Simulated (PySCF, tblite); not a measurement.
# C7H13BClN: geometry, infrared bands and NMR shifts

Aim: predict the infrared bands and NMR shifts of C7H13BClN (`CCC[C@@H]1C#[N+][B@@H-]1CCCl`).

Programs: tblite 0.8.0 and PySCF 2.14.0, with density-fitted response routines of our own. Each step states its level of theory. These are calculated values for one molecule in the gas phase, unless marked as measured. Atoms count from 0, in the outputs and in this text.

**1. Starting geometry**

23 atoms, charge 0, multiplicity 1; geometry from: force field or distance geometry start.

Bonds of the start (Å): C0–C1 1.52, C1–C2 1.55, C2–C3 1.55, C3–C4 1.42, C4–N5 1.14, N5–B6 1.52, B6–C7 1.63, C7–C8 1.53, C8–Cl9 1.78, B6–C3 1.65, C0–H10 1.11, C0–H11 1.12, C0–H12 1.10, C1–H13 1.10, C1–H14 1.11, C2–H15 1.11, C2–H16 1.11, C3–H17 1.11, B6–H18 1.21, C7–H19 1.11, C7–H20 1.11, C8–H21 1.12, C8–H22 1.09.

**2. Relaxing the molecule with GFN2-xTB**

Job settings and geometry (Å):

```
{"job": {"kind": "relax", "xc": "GFN2-xTB", "basis": "xTB"}, "charge": 0, "multiplicity": 1}
C     -2.042000    -1.773200    -3.681300
C     -0.838300    -0.863400    -3.486700
C     -0.620000    -0.475100    -2.003600
C     -1.670700     0.570800    -1.548500
C     -1.261100     1.912600    -1.764300
N     -1.032200     2.620200    -0.896700
B     -1.418700     1.368900    -0.129700
C     -0.208900     0.850500     0.838200
C     -0.641500    -0.363700     1.667200
Cl     0.696500    -0.902500     2.702800
H     -1.976900    -2.677200    -3.042800
H     -2.992900    -1.232600    -3.440300
H     -2.102100    -2.090900    -4.732000
H     -0.928700     0.041000    -4.111000
H      0.064500    -1.411100    -3.820200
H     -0.700300    -1.375200    -1.354900
H      0.405100    -0.068700    -1.904800
H     -2.738900     0.370900    -1.776400
H     -2.435500     1.539100     0.498600
H      0.692800     0.597100     0.247300
H      0.053500     1.682200     1.525000
H     -1.505300    -0.088000     2.320300
H     -0.940000    -1.195300     1.021700
```

Launch:

```console
> OMP_NUM_THREADS=1 python probes_run.py task.json out
```

This one command runs all jobs of the session in turn.

Log:

```text
step      E/eV     max force
  0    -822.21626    8.508
  1    -822.12284    8.885
  2    -822.79713    3.637
  3    -822.92926    4.162
  4    -823.02675    1.162
  5    -823.07748    0.864
  6    -823.10468    0.984
  7    -823.13344    0.653
  8    -823.15926    0.453
  9    -823.17997    0.508
 10    -823.20407    0.469
 11    -823.22950    0.502
 12    -823.26666    0.506
 13    -823.30737    0.910
 14    -823.32828    0.864
 15    -823.35883    1.265
 16    -823.39561    1.491
 17    -823.44945    0.993
 18    -823.47416    1.197
 19    -823.51709    0.441
 20    -823.53608    1.416
 21    -823.56533    0.570
 22    -823.58627    0.645
 23    -823.62279    0.485
 24    -823.64385    0.594
 25    -823.66974    0.678
 26    -823.69542    0.659
 27    -823.71412    0.375
 28    -823.73021    0.412
 29    -823.73962    0.362
 30    -823.75033    0.203
 31    -823.75481    0.120
 32    -823.75808    0.153
 33    -823.76050    0.124
 34    -823.76261    0.114
 35    -823.76408    0.169
 36    -823.76559    0.148
 37    -823.76740    0.140
 38    -823.76927    0.097
 39    -823.77064    0.078
 40    -823.77159    0.060
 41    -823.77252    0.071
 42    -823.77366    0.073
 43    -823.77480    0.073
 44    -823.77571    0.061
 45    -823.77640    0.062
 46    -823.77699    0.065
 47    -823.77750    0.061
 48    -823.77791    0.070
 49    -823.77821    0.033
 50    -823.77850    0.040
 51    -823.77881    0.042
 52    -823.77911    0.038
 53    -823.77938    0.035
 54    -823.77968    0.041
 55    -823.78006    0.050
 56    -823.78056    0.050
 57    -823.78114    0.052
 58    -823.78175    0.053
 59    -823.78231    0.046
 60    -823.78277    0.055
 61    -823.78314    0.054
 62    -823.78348    0.041
 63    -823.78389    0.054
 64    -823.78441    0.048
 65    -823.78505    0.063
 66    -823.78574    0.052
 67    -823.78645    0.057
 68    -823.78716    0.066
 69    -823.78782    0.082
 70    -823.78837    0.091
 71    -823.78879    0.072
 72    -823.78916    0.043
 73    -823.78953    0.041
 74    -823.78992    0.055
 75    -823.79026    0.064
 76    -823.79051    0.047
 77    -823.79068    0.035
 78    -823.79080    0.026
 79    -823.79092    0.023
 80    -823.79106    0.034
 81    -823.79125    0.032
 82    -823.79153    0.036
 83    -823.79185    0.039
 84    -823.79225    0.046
 85    -823.79276    0.053
 86    -823.79338    0.054
 87    -823.79408    0.063
 88    -823.79477    0.058
 89    -823.79543    0.051
 90    -823.79611    0.045
 91    -823.79679    0.054
 92    -823.79740    0.060
 93    -823.79789    0.054
 94    -823.79823    0.091
 95    -823.79854    0.065
 96    -823.79890    0.050
 97    -823.79949    0.060
 98    -823.79995    0.054
 99    -823.80043    0.043
100    -823.80085    0.049
101    -823.80143    0.060
102    -823.80220    0.089
103    -823.80309    0.099
104    -823.80396    0.100
105    -823.80492    0.129
106    -823.80565    0.075
107    -823.80629    0.098
108    -823.80738    0.145
109    -823.80813    0.169
110    -823.80886    0.073
111    -823.80973    0.068
112    -823.81054    0.102
113    -823.81182    0.073
114    -823.81279    0.072
115    -823.81425    0.073
116    -823.81570    0.075
117    -823.81686    0.102
118    -823.81886    0.088
119    -823.82195    0.166
120    -823.82594    0.244
121    -823.82747    0.297
122    -823.82923    0.316
123    -823.83191    0.275
124    -823.83460    0.194
125    -823.83756    0.139
126    -823.84107    0.142
127    -823.84279    0.101
128    -823.84466    0.157
129    -823.84726    0.107
130    -823.84966    0.079
131    -823.85140    0.100
132    -823.85254    0.082
133    -823.85361    0.106
134    -823.85458    0.078
135    -823.85546    0.063
136    -823.85610    0.093
137    -823.85653    0.073
138    -823.85695    0.060
139    -823.85763    0.080
140    -823.85855    0.102
141    -823.85941    0.087
142    -823.86017    0.069
143    -823.86095    0.074
144    -823.86202    0.075
145    -823.86328    0.095
146    -823.86509    0.147
147    -823.86669    0.119
148    -823.86914    0.097
149    -823.87054    0.081
150    -823.87159    0.087
151    -823.87203    0.115
152    -823.87277    0.066
153    -823.87327    0.069
154    -823.87396    0.046
155    -823.87461    0.049
156    -823.87542    0.047
157    -823.87605    0.078
158    -823.87660    0.149
159    -823.87730    0.112
160    -823.87807    0.059
161    -823.87904    0.073
162    -823.87944    0.040
163    -823.88003    0.042
164    -823.88060    0.041
165    -823.88096    0.034
166    -823.88126    0.039
167    -823.88145    0.043
168    -823.88169    0.054
169    -823.88196    0.060
170    -823.88221    0.026
171    -823.88237    0.028
172    -823.88253    0.023
173    -823.88269    0.028
174    -823.88284    0.030
175    -823.88297    0.030
176    -823.88310    0.028
177    -823.88324    0.029
178    -823.88338    0.026
179    -823.88351    0.029
180    -823.88363    0.026
181    -823.88372    0.024
182    -823.88378    0.021
183    -823.88385    0.015
184    -823.88393    0.015
185    -823.88402    0.019
186    -823.88410    0.017
187    -823.88415    0.012
188    -823.88418    0.011
189    -823.88421    0.012
190    -823.88423    0.011
191    -823.88425    0.011
192    -823.88428    0.010
193    -823.88430    0.011
194    -823.88433    0.013
195    -823.88437    0.013
196    -823.88442    0.015
197    -823.88447    0.016
198    -823.88451    0.012
199    -823.88455    0.014
200    -823.88460    0.016
201    -823.88465    0.015
202    -823.88470    0.014
203    -823.88473    0.010
```

Along the way: (not every step is listed) (the energy doesn't fall at every step)

```
step  energy from step 0 (eV)  largest force (eV/Å)
   0                   0.0000                8.5076
   1                   0.0934                8.8850
   2                  -0.5809                3.6368
   3                  -0.7130                4.1620
   4                  -0.8105                1.1623
   5                  -0.8612                0.8636
   6                  -0.8884                0.9843
   7                  -0.9172                0.6534
   8                  -0.9430                0.4529
  27                  -1.4979                0.3747
  46                  -1.5607                0.0653
  65                  -1.5688                0.0632
  84                  -1.5760                0.0464
 103                  -1.5868                0.0987
 122                  -1.6130                0.3155
 141                  -1.6431                0.0875
 160                  -1.6618                0.0588
 179                  -1.6672                0.0291
 198                  -1.6682                0.0122
 199                  -1.6683                0.0136
 200                  -1.6683                0.0164
 201                  -1.6684                0.0147
 202                  -1.6684                0.0141
 203                  -1.6685                0.0096
```

Close pairs (by a distance rule), those that changed most:

```
  bond  before (Å)  after (Å)  change (Å)
 N5–B6       1.518      3.407      +1.889
 C4–B6       1.730      2.438      +0.709
 B6–C7       1.634      1.571      -0.063
 C3–B6       1.647      1.590      -0.057
B6–H18       1.207      1.171      -0.036
C0–H11       1.120      1.088      -0.032
C8–H21       1.117      1.089      -0.028
 C3–C4       1.419      1.444      +0.025
```

The final coordinates are the input of the step that follows.

**3. Harmonic vibrations with GFN2-xTB**

Job settings and geometry (Å):

```
{"job": {"kind": "ir", "xc": "GFN2-xTB", "basis": "xTB"}, "charge": 0, "multiplicity": 1}
C     -1.889632    -1.383111    -4.044869
C     -0.711684    -0.505013    -3.636702
C     -0.538682    -0.391355    -2.120097
C     -1.689105     0.364014    -1.429655
C     -1.773426     1.704652    -1.959384
N     -1.808560     2.768397    -2.378541
B     -1.639721     0.496237     0.154286
C     -0.421988    -0.071050     0.969218
C     -0.498264     0.140631     2.472540
Cl     0.932496    -0.564446     3.292449
H     -1.818033    -2.361411    -3.572953
H     -2.839921    -0.931303    -3.768597
H     -1.893027    -1.524826    -5.122743
H     -0.833500     0.492790    -4.063846
H      0.203764    -0.931947    -4.052993
H     -0.471821    -1.393430    -1.691119
H      0.400525     0.125697    -1.913025
H     -2.638411    -0.119183    -1.697366
H     -2.531388     1.034757     0.690323
H     -0.307321    -1.141871     0.772618
H      0.505333     0.377805     0.598288
H     -0.508370     1.199484     2.726907
H     -1.370931    -0.349082     2.903031
```

Log:

```text
mode    cm-1     km/mol
  1      10.6      2.52
  2      39.5      1.35
  3      47.1      0.68
  4      70.4      3.12
  5      87.6      3.49
  6     110.7      1.73
  7     153.8      2.50
  8     194.7      0.42
  9     221.3      1.25
 10     233.5      2.64
 11     284.4      1.50
 12     328.3      4.22
 13     392.3      2.51
 14     437.7      3.68
 15     508.3      1.41
 16     535.7      7.12
 17     554.9      0.67
 18     712.6      7.37
 19     754.2     37.83
 20     775.3     61.62
 21     834.3      3.54
 22     878.4      6.85
 23     899.7     32.02
 24     937.3      2.08
 25     962.3     17.72
 26     985.1      8.20
 27    1041.3      5.24
 28    1056.1     10.12
 29    1078.2     24.09
 30    1090.9      5.01
 31    1102.5     36.45
 32    1124.5     34.09
 33    1137.3     19.88
 34    1155.6     77.04
 35    1197.9      9.55
 36    1227.5     14.97
 37    1237.4      3.00
 38    1255.8      7.15
 39    1280.0      5.00
 40    1293.4    161.84
 41    1342.0      8.53
 42    1353.4      1.44
 43    1419.1      3.29
 44    1435.0     15.02
 45    1445.3      0.81
 46    1481.5      1.69
 47    1492.2      0.37
 48    1501.8      2.37
 49    1513.6      3.68
 50    2397.1    266.36
 51    2641.8     96.79
 52    2897.2      9.11
 53    2935.6      6.50
 54    2962.1      4.38
 55    2970.6     13.28
 56    2974.4     33.34
 57    2988.6     39.83
 58    2989.6      8.91
 59    2991.3     37.38
 60    2994.1      7.67
 61    3026.1     53.98
 62    3029.5     48.86
 63    3046.2     31.00
```

The strongest bands and the atoms that carry them (share of the mass-weighted mode):

```
cm⁻¹  km/mol                                   atoms
 775    61.6             H14 12 %, B6 11 %, H18 10 %
1156    77.0               C3 24 %, B6 12 %, C1 10 %
1293   161.8             C7 25 %, H20 21 %, H19 21 %
2397   266.4                        C4 60 %, N5 40 %
2642    96.8                                H18 92 %
2989    39.8  H16 44 %, H15 26 %, H22 12 %, H13 11 %
3026    54.0                                H10 85 %
3030    48.9                                H11 79 %
```

The optimised geometry no longer has the bonds of the starting formula, so what follows describes that rearranged structure.

**4. Shielding tensors: PBE0/pcSseg-1**

The job, as its differences from that of step 3:

```diff
@@ -1,2 +1,2 @@
-{"job": {"kind": "ir", "xc": "GFN2-xTB", "basis": "xTB"}, "charge": 0, "multiplicity": 1}
+{"job": {"kind": "nmr", "xc": "PBE0", "basis": "pcSseg-1"}, "charge": 0, "multiplicity": 1}
 C     -1.889632    -1.383111    -4.044869
```

Level: GIAO PBE0/pcSseg-1 NMR shielding, non-relativistic, gas phase.

Log:

```text
coarse grid: 19440 points
cycle   1  E = -813.5661545755  dE =  9.798e-01  |g| = 5.518e-01  |ddm| = 4.184e+00
cycle   2  E = -813.4509233641  dE =  1.152e-01  |g| = 9.297e-01  |ddm| = 1.281e+00
cycle   3  E = -813.6363294098  dE = -1.854e-01  |g| = 2.130e-01  |ddm| = 8.137e-01
cycle   4  E = -813.6461937742  dE = -9.864e-03  |g| = 4.786e-02  |ddm| = 1.805e-01
cycle   5  E = -813.6466845854  dE = -4.908e-04  |g| = 1.183e-02  |ddm| = 4.860e-02
cycle   6  E = -813.6467181091  dE = -3.352e-05  |g| = 2.651e-03  |ddm| = 1.319e-02
cycle   7  E = -813.6467196222  dE = -1.513e-06  |g| = 1.055e-03  |ddm| = 3.412e-03
final grid: 182240 points
cycle   8  E = -813.7042998736  dE = -6.875e-05  |g| = 1.046e-02  |ddm| = 3.794e-02
cycle   9  E = -813.7042914809  dE =  8.393e-06  |g| = 1.188e-02  |ddm| = 1.911e-02
cycle  10  E = -813.7043274054  dE = -3.592e-05  |g| = 1.231e-03  |ddm| = 1.044e-02
cycle  11  E = -813.7043276965  dE = -2.911e-07  |g| = 4.590e-04  |ddm| = 1.494e-03
cycle  12  E = -813.7043277320  dE = -3.552e-08  |g| = 2.180e-04  |ddm| = 4.195e-04
cycle  13  E = -813.7043277417  dE = -9.705e-09  |g| = 5.696e-05  |ddm| = 1.828e-04
cycle  14  E = -813.7043277424  dE = -7.421e-10  |g| = 1.002e-05  |ddm| = 5.110e-05
converged SCF energy = -813.7043277424

GIAO shielding tensors (ppm)
atom      isotropic    diamagn.    paramagn.     s11        s22        s33       span
  0 C      173.271     244.753     -71.482    156.822    174.989    188.002     31.181
  1 C      163.495     246.672     -83.178    156.610    161.038    172.837     16.227
  2 C      153.868     249.037     -95.169    142.892    152.994    165.717     22.825
  3 C      161.394     255.092     -93.697    136.681    165.061    182.442     45.760
  4 C       66.474     263.052    -196.578    -53.561    -39.557    292.539    346.099
  5 N      -35.759     341.296    -377.055   -208.090   -197.026    297.840    505.930
  6 B       13.759     190.661    -176.902    -55.361    -18.216    114.853    170.214
  7 C      147.796     255.791    -107.995    123.211    147.786    172.389     49.178
  8 C      136.518     244.564    -108.046    100.814    134.088    174.650     73.836
  9 Cl     825.206    1146.044    -320.838    616.791    779.416   1079.412    462.621
 10 H       31.216      28.290       2.926     26.821     29.273     37.555     10.735
 11 H       30.520      27.692       2.828     25.466     30.402     35.692     10.226
 12 H       30.370      23.563       6.807     25.720     27.292     38.098     12.378
 13 H       29.719      30.050      -0.331     25.496     29.086     34.576      9.080
 14 H       30.038      30.037       0.002     24.255     28.932     36.928     12.674
 15 H       30.392      35.187      -4.795     24.675     30.939     35.563     10.888
 16 H       29.740      35.303      -5.562     24.651     29.188     35.382     10.732
 17 H       28.993      31.274      -2.282     24.769     28.832     33.377      8.608
 18 H       24.220      30.832      -6.612     18.389     25.857     28.413     10.025
 19 H       29.839      34.042      -4.203     23.902     30.951     34.663     10.761
 20 H       29.649      34.670      -5.021     24.064     30.448     34.435     10.371
 21 H       27.700      29.060      -1.360     21.662     27.735     33.704     12.042
 22 H       27.750      28.557      -0.807     21.692     27.793     33.764     12.072
```

Run time: 1.9 min. Hardware: 1 thread of Arm Neoverse N1, shared host; peak memory 1.1 GiB.

Shifts follow as δ = σ(reference) − σ, with reference shieldings (ppm) from runs at the same level and on the same kind of geometry: 1H TMS 31.72, 13C TMS 186.9, 15N NH3 267.7, 11B BF3·OEt2 100.1, 35Cl HCl 950. The references are single molecules in the gas phase, so shifts against H2O, NH3, PH3, H3PO4 or CFCl3 are not on the usual liquid scales and can be off by tens of ppm. Each atom is listed at this fixed geometry, with no averaging over motion; a spectrum would average atoms that exchange fast.

```
atoms  σ (ppm)  δ (ppm)
   C4     66.5    120.5
   C8    136.5     50.4
   C7    147.8     39.1
   C2    153.9     33.1
   C3    161.4     25.5
   C1    163.5     23.4
   C0    173.3     13.7
  H18    24.22     7.50
  H21    27.70     4.02
  H22    27.75     3.97
  H17    28.99     2.72
  H20    29.65     2.07
  H13    29.72     2.00
  H16    29.74     1.98
  H19    29.84     1.88
  H14    30.04     1.68
  H12    30.37     1.35
  H15    30.39     1.32
  H11    30.52     1.20
  H10    31.22     0.50
   N5    -35.8    303.5
   B6     13.8     86.3
  Cl9      825      125
```

The run also stored atomic charges by several schemes (e):

```
atoms  Mulliken    IAO  Hirshfeld  ESP fit
   C0     -0.28  -0.42      -0.12    -0.36
   C1     -0.25  -0.25      -0.06     0.22
   C2     -0.20  -0.24      -0.06    -0.24
   C3     -0.49  -0.28      -0.07    -0.05
   C4      0.06   0.15       0.09     0.32
   N5     -0.24  -0.26      -0.23    -0.47
   B6      0.47   0.23       0.21     0.34
   C7     -0.50  -0.41      -0.14     0.05
   C8     -0.18  -0.22      -0.03    -0.31
  Cl9     -0.16  -0.13      -0.09    -0.17
```

Mayer bond orders: C0–C1 1.05, C1–C2 1.05, C2–C3 1.01, C3–C4 1.01, C4–N5 3.03, N5–B6 0.02, B6–C7 1.00, C7–C8 1.03, C8–Cl9 0.98, B6–C3 0.87.


**5. Outcome**

```
                                   quantity                                                                             value
  strongest single infrared mode (GFN2-xTB)                                                             2397 cm⁻¹, 266 km/mol
               zero-point energy (GFN2-xTB)                                                                    117.3 kcal/mol
     13C shifts against TMS (PBE0/pcSseg-1)                                     120.5, 50.4, 39.1, 33.1, 25.5, 23.4, 13.7 ppm
      1H shifts against TMS (PBE0/pcSseg-1)  7.50, 4.02, 3.97, 2.72, 2.07, 2.00, 1.98, 1.88, 1.68, 1.35, 1.32, 1.20, 0.50 ppm
     15N shifts against NH3 (PBE0/pcSseg-1)                                                                         303.5 ppm
11B shifts against BF3·OEt2 (PBE0/pcSseg-1)                                                                          86.3 ppm
    35Cl shifts against HCl (PBE0/pcSseg-1)                                                                           125 ppm
```

In words: Relaxing lowered the energy by 1.668 eV in 203 steps; the close pair that moved most is N5–B6, from 1.518 to 3.407 Å. No mode is imaginary among the 63: a minimum at this level. The strongest single mode, at 2397 cm⁻¹, moves mainly C4 and N5. Unscaled tight-binding wavenumbers are off by several per cent, some by more. Its intensities can rank the bands wrongly. The structure rearranged or came apart on optimisation; the results belong to the end geometry, not to the formula as drawn. Shifts at one fixed geometry are not the observed spectrum, which averages over the motion. At PBE0/pcSseg-1: Shielding is most anisotropic at N5 (span 506 ppm, paramagnetic term -377 ppm).
